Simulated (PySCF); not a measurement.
# C₆H₈N₄: vibronic structure

What do calculations give for the vibronic structure of C₆H₈N₄ (`CCn1nnc(C#N)c1C`)?

Programs: PySCF 2.14.0, with routines of our own; each step states its level. All values are computed. Atoms count from 0.

## (1) The starting structure

18 atoms, charge 0, multiplicity 1; geometry from: GFN2-xTB.

## (2) Vibronic structure: TDDFT PBE0/def2-SV(P)

What the job is given:

```
{"job": {"kind": "vib", "xc": "PBE0", "basis": "def2-SV(P)", "tda": false}, "charge": 0, "multiplicity": 1}
C      2.372713    -0.123049    -0.530735
C      1.495248    -0.558723     0.639594
N      0.303700     0.241239     0.719305
N      0.274661     1.357706     1.450349
N     -0.860278     1.911353     1.331177
C     -1.631722     1.164340     0.499866
C     -2.950559     1.481159     0.142071
N     -4.028744     1.702943    -0.178081
C     -0.879721     0.066312     0.088712
C     -1.215084    -1.072715    -0.792810
H      1.852386    -0.247931    -1.477564
H      3.279625    -0.720429    -0.551501
H      2.644965     0.923586    -0.419233
H      2.034539    -0.417570     1.578765
H      1.208908    -1.609007     0.540169
H     -0.552219    -1.103308    -1.657537
H     -1.116409    -2.016336    -0.254610
H     -2.240768    -0.973255    -1.139593
```

Level: TDDFT PBE0/def2-SV(P) vertical-gradient vibronic structure (displaced harmonic oscillators, Condon), gas phase.

Command:

```sh
$ OMP_NUM_THREADS=1 python excited_run.py task.json out
```

The driver reads the jobs from task.json and runs them one after another.

The log of the run:

```text
final grid: 71336 points
cycle   1  E = -451.4565089606  dE =  1.824e+00  |g| = 5.887e-01  |ddm| = 5.057e+00
cycle   2  E = -451.2567267398  dE =  1.998e-01  |g| = 1.108e+00  |ddm| = 2.211e+00
cycle   3  E = -451.5381270889  dE = -2.814e-01  |g| = 1.530e-01  |ddm| = 1.281e+00
cycle   4  E = -451.5420777539  dE = -3.951e-03  |g| = 8.165e-02  |ddm| = 1.859e-01
cycle   5  E = -451.5433065704  dE = -1.229e-03  |g| = 3.370e-02  |ddm| = 9.346e-02
cycle   6  E = -451.5435527220  dE = -2.462e-04  |g| = 6.301e-03  |ddm| = 4.132e-02
cycle   7  E = -451.5435617120  dE = -8.990e-06  |g| = 2.062e-03  |ddm| = 1.144e-02
cycle   8  E = -451.5435626174  dE = -9.054e-07  |g| = 4.397e-04  |ddm| = 2.588e-03
cycle   9  E = -451.5435626594  dE = -4.201e-08  |g| = 1.700e-04  |ddm| = 8.151e-04
cycle  10  E = -451.5435626651  dE = -5.687e-09  |g| = 8.646e-05  |ddm| = 3.277e-04
cycle  11  E = -451.5435626666  dE = -1.431e-09  |g| = 3.216e-05  |ddm| = 1.144e-04
cycle  12  E = -451.5435626668  dE = -2.241e-10  |g| = 6.393e-06  |ddm| = 4.822e-05
converged SCF energy = -451.5435626668

Singlet excitations (eV, f): 5.677 (0.0028)  5.913 (0.0097)  6.299 (0.2162)  6.526 (0.0392)  6.679 (0.0003)  7.298 (0.1124)

State S1  5.6765 eV  f = 0.00283  H-1->L 0.88, H-1->L+1 0.11
  relaxed dipole 5.819 D, largest gradient of the excitation energy 0.0880 Eh/bohr
  mode    cm-1        S   lambda/meV  Raman
   39   1555.8    0.5982     115.4   1.000
   28   1308.1    0.6365     103.2   0.752
   13    550.3    0.9348      63.8   0.195
   32   1414.4    0.3485      61.1   0.481
   29   1325.4    0.3248      53.4   0.394
   27   1275.8    0.2446      38.7   0.275
   24   1129.7    0.2755      38.6   0.243
   26   1215.3    0.1710      25.8   0.174
   36   1470.7    0.1386      25.3   0.207
   10    391.4    0.4289      20.8   0.045
   19    980.9    0.1107      13.5   0.074
    4    121.5    0.8311      12.5   0.008
  reorganisation energy 0.6373 eV, total S 7.448, 0-0 5.0392 eV
  absorption maximum 5.609 eV, width 0.734 eV

State S3  6.2989 eV  f = 0.21616  H->L 0.88
  relaxed dipole 6.445 D, largest gradient of the excitation energy 0.1001 Eh/bohr
  mode    cm-1        S   lambda/meV  Raman
   39   1555.8    0.9381     181.0   1.000
   40   2380.9    0.3110      91.8   0.776
   27   1275.8    0.2438      38.6   0.175
   19    980.9    0.1746      21.2   0.074
   17    754.0    0.2160      20.2   0.054
   22   1063.1    0.1403      18.5   0.070
   26   1215.3    0.1056      15.9   0.069
   29   1325.4    0.0692      11.4   0.054
   34   1452.9    0.0611      11.0   0.057
   25   1193.8    0.0732      10.8   0.046
   28   1308.1    0.0591       9.6   0.045
    1     54.3    1.1607       7.8   0.002
  reorganisation energy 0.4859 eV, total S 4.336, 0-0 5.8130 eV
  absorption maximum 6.185 eV, width 0.646 eV

State S6  7.2982 eV  f = 0.11243  H-2->L 0.54, H-1->L+2 0.26
  relaxed dipole 8.772 D, largest gradient of the excitation energy 0.0897 Eh/bohr
  mode    cm-1        S   lambda/meV  Raman
   40   2380.9    0.2697      79.6   1.000
   39   1555.8    0.3965      76.5   0.628
   36   1470.7    0.3055      55.7   0.432
   13    550.3    0.3455      23.6   0.068
   24   1129.7    0.1615      22.6   0.135
   22   1063.1    0.1650      21.7   0.122
   28   1308.1    0.1253      20.3   0.140
   12    530.7    0.2917      19.2   0.054
   19    980.9    0.1343      16.3   0.085
   32   1414.4    0.0850      14.9   0.111
   34   1452.9    0.0702      12.6   0.097
   10    391.4    0.2426      11.8   0.024
  reorganisation energy 0.4483 eV, total S 4.277, 0-0 6.8499 eV
  absorption maximum 7.220 eV, width 0.650 eV

State T1  4.4811 eV  f = 0.00000  H->L 0.92
  relaxed dipole 5.935 D, largest gradient of the excitation energy 0.0893 Eh/bohr
  mode    cm-1        S   lambda/meV  Raman
   39   1555.8    1.3489     260.2   1.000
   40   2380.9    0.2438      72.0   0.423
   17    754.0    0.3396      31.8   0.059
   19    980.9    0.1740      21.2   0.051
   26   1215.3    0.0973      14.7   0.044
   13    550.3    0.1906      13.0   0.018
   27   1275.8    0.0650      10.3   0.032
   36   1470.7    0.0546       9.9   0.036
   16    727.2    0.0996       9.0   0.016
   10    391.4    0.1270       6.2   0.006
   12    530.7    0.0919       6.0   0.008
   29   1325.4    0.0354       5.8   0.019
  reorganisation energy 0.4920 eV, total S 3.501, 0-0 3.9891 eV
  absorption maximum 4.377 eV, width 0.620 eV
```

Run time: 1.7 min. Hardware: 1 thread of AMD EPYC, shared host; peak memory 0.89 GiB.

## (3) Vibronic structure: TDA OLYP/def2-SV(P)

Settings changed since step 2:

```diff
@@ -1,2 +1,2 @@
-{"job": {"kind": "vib", "xc": "PBE0", "basis": "def2-SV(P)", "tda": false}, "charge": 0, "multiplicity": 1}
+{"job": {"kind": "vib", "xc": "OLYP", "basis": "def2-SV(P)", "tda": true, "temperature": 0, "fwhm_ev": 0.15}, "charge": 0, "multiplicity": 1}
 C      2.372713    -0.123049    -0.530735
```

Method: TDA OLYP/def2-SV(P) vertical-gradient vibronic structure (displaced harmonic oscillators, Condon), gas phase.

The log of the run:

```text
final grid: 71336 points
cycle   1  E = -451.8112699039  dE =  1.485e+00  |g| = 6.463e-01  |ddm| = 5.173e+00
cycle   2  E = -451.3803414690  dE =  4.309e-01  |g| = 1.465e+00  |ddm| = 2.791e+00
cycle   3  E = -451.8878635526  dE = -5.075e-01  |g| = 3.555e-01  |ddm| = 1.879e+00
cycle   4  E = -451.9170228523  dE = -2.916e-02  |g| = 1.044e-01  |ddm| = 3.817e-01
cycle   5  E = -451.9180521047  dE = -1.029e-03  |g| = 7.911e-02  |ddm| = 1.617e-01
cycle   6  E = -451.9194190580  dE = -1.367e-03  |g| = 1.540e-02  |ddm| = 9.585e-02
cycle   7  E = -451.9194724067  dE = -5.335e-05  |g| = 5.797e-03  |ddm| = 2.822e-02
cycle   8  E = -451.9194795890  dE = -7.182e-06  |g| = 1.924e-03  |ddm| = 8.046e-03
cycle   9  E = -451.9194804996  dE = -9.106e-07  |g| = 5.420e-04  |ddm| = 3.640e-03
cycle  10  E = -451.9194805596  dE = -5.998e-08  |g| = 1.935e-04  |ddm| = 7.721e-04
cycle  11  E = -451.9194805669  dE = -7.301e-09  |g| = 7.319e-05  |ddm| = 2.742e-04
cycle  12  E = -451.9194805675  dE = -5.817e-10  |g| = 5.355e-05  |ddm| = 1.068e-04
cycle  13  E = -451.9194805681  dE = -6.658e-10  |g| = 7.350e-06  |ddm| = 6.078e-05
converged SCF energy = -451.9194805681

Singlet excitations (eV, f): 4.724 (0.0001)  5.699 (0.0153)  5.899 (0.0693)  5.965 (0.0032)  6.289 (0.0301)  6.335 (0.0003)

State S1  4.7239 eV  f = 0.00012  H->L 0.99
  relaxed dipole 7.337 D, largest gradient of the excitation energy 0.0842 Eh/bohr
  mode    cm-1        S   lambda/meV  Raman
   39   1555.8    0.7358     141.9   1.000
   28   1308.1    0.6395     103.7   0.614
   32   1414.4    0.4752      83.3   0.534
   13    550.3    0.8985      61.3   0.153
   29   1325.4    0.2899      47.6   0.286
   24   1129.7    0.3393      47.5   0.243
   40   2380.9    0.1056      31.2   0.336
   10    391.4    0.3313      16.1   0.028
    4    121.5    0.7910      11.9   0.007
   22   1063.1    0.0814      10.7   0.052
   27   1275.8    0.0640      10.1   0.058
   30   1401.5    0.0557       9.7   0.061
  reorganisation energy 0.6400 eV, total S 5.866, 0-0 4.0839 eV
  absorption maximum 4.656 eV, width 0.760 eV

State S3  5.8989 eV  f = 0.06929  H-1->L 0.40, H->L+2 0.31, H-2->L 0.13
  relaxed dipole 6.157 D, largest gradient of the excitation energy 0.0983 Eh/bohr
  mode    cm-1        S   lambda/meV  Raman
   40   2380.9    0.3227      95.3   1.000
   39   1555.8    0.3597      69.4   0.476
   28   1308.1    0.1454      23.6   0.136
   27   1275.8    0.1148      18.2   0.102
    1     54.3    2.4737      16.7   0.004
   29   1325.4    0.0919      15.1   0.088
   22   1063.1    0.0675       8.9   0.042
   25   1193.8    0.0529       7.8   0.041
   13    550.3    0.1021       7.0   0.017
   34   1452.9    0.0251       4.5   0.029
   10    391.4    0.0820       4.0   0.007
   16    727.2    0.0391       3.5   0.011
  reorganisation energy 0.2939 eV, total S 4.268, 0-0 5.6050 eV
  absorption maximum 5.819 eV, width 0.572 eV

State S5  6.2895 eV  f = 0.03012  H->L+3 0.77
  relaxed dipole 3.667 D, largest gradient of the excitation energy 0.0600 Eh/bohr
  mode    cm-1        S   lambda/meV  Raman
   32   1414.4    0.3734      65.5   1.000
   28   1308.1    0.1693      27.5   0.388
   34   1452.9    0.1244      22.4   0.352
   30   1401.5    0.1289      22.4   0.339
   39   1555.8    0.1001      19.3   0.324
   13    550.3    0.2554      17.4   0.104
   18    823.5    0.1180      12.0   0.107
   24   1129.7    0.0565       7.9   0.097
   10    391.4    0.1525       7.4   0.031
    3    107.4    0.4932       6.6   0.008
   44   3009.1    0.0167       6.2   0.202
   11    499.3    0.0989       6.1   0.033
  reorganisation energy 0.2810 eV, total S 3.086, 0-0 6.0085 eV
  absorption maximum 6.208 eV, width 0.488 eV

State T1  4.4142 eV  f = 0.00000  H-1->L 0.97
  relaxed dipole 5.676 D, largest gradient of the excitation energy 0.0876 Eh/bohr
  mode    cm-1        S   lambda/meV  Raman
   39   1555.8    1.1832     228.2   1.000
   40   2380.9    0.2335      68.9   0.462
   17    754.0    0.3082      28.8   0.061
   19    980.9    0.1984      24.1   0.067
   26   1215.3    0.1153      17.4   0.059
   27   1275.8    0.1062      16.8   0.060
   13    550.3    0.1617      11.0   0.017
   36   1470.7    0.0399       7.3   0.030
   29   1325.4    0.0430       7.1   0.026
   12    530.7    0.0964       6.3   0.009
   10    391.4    0.1153       5.6   0.006
   16    727.2    0.0598       5.4   0.011
  reorganisation energy 0.4591 eV, total S 3.368, 0-0 3.9551 eV
  absorption maximum 4.341 eV, width 0.688 eV
```

Run time: 1.7 min. Hardware: 1 thread of AMD EPYC, shared host; peak memory 0.77 GiB.

## (4) Results

```
                                                                                       quantity                     value
S1: vertical, reorganisation, 0-0, total S (step 2, TDDFT PBE0/def2-SV(P), modes from GFN2-xTB)  5.68, 0.64, 5.04 eV; 7.4
S3: vertical, reorganisation, 0-0, total S (step 2, TDDFT PBE0/def2-SV(P), modes from GFN2-xTB)  6.30, 0.49, 5.81 eV; 4.3
S6: vertical, reorganisation, 0-0, total S (step 2, TDDFT PBE0/def2-SV(P), modes from GFN2-xTB)  7.30, 0.45, 6.85 eV; 4.3
  S1: vertical, reorganisation, 0-0, total S (step 3, TDA OLYP/def2-SV(P), modes from GFN2-xTB)  4.72, 0.64, 4.08 eV; 5.9
  S3: vertical, reorganisation, 0-0, total S (step 3, TDA OLYP/def2-SV(P), modes from GFN2-xTB)  5.90, 0.29, 5.61 eV; 4.3
  S5: vertical, reorganisation, 0-0, total S (step 3, TDA OLYP/def2-SV(P), modes from GFN2-xTB)  6.29, 0.28, 6.01 eV; 3.1
```

What this shows: The vibronic model keeps the ground-state modes (from xTB) and shifts them along the gradient alone, so it can miss much of the relaxation that a full optimisation finds. Some states lie very close; unless symmetry makes them partners, their order is unsure.
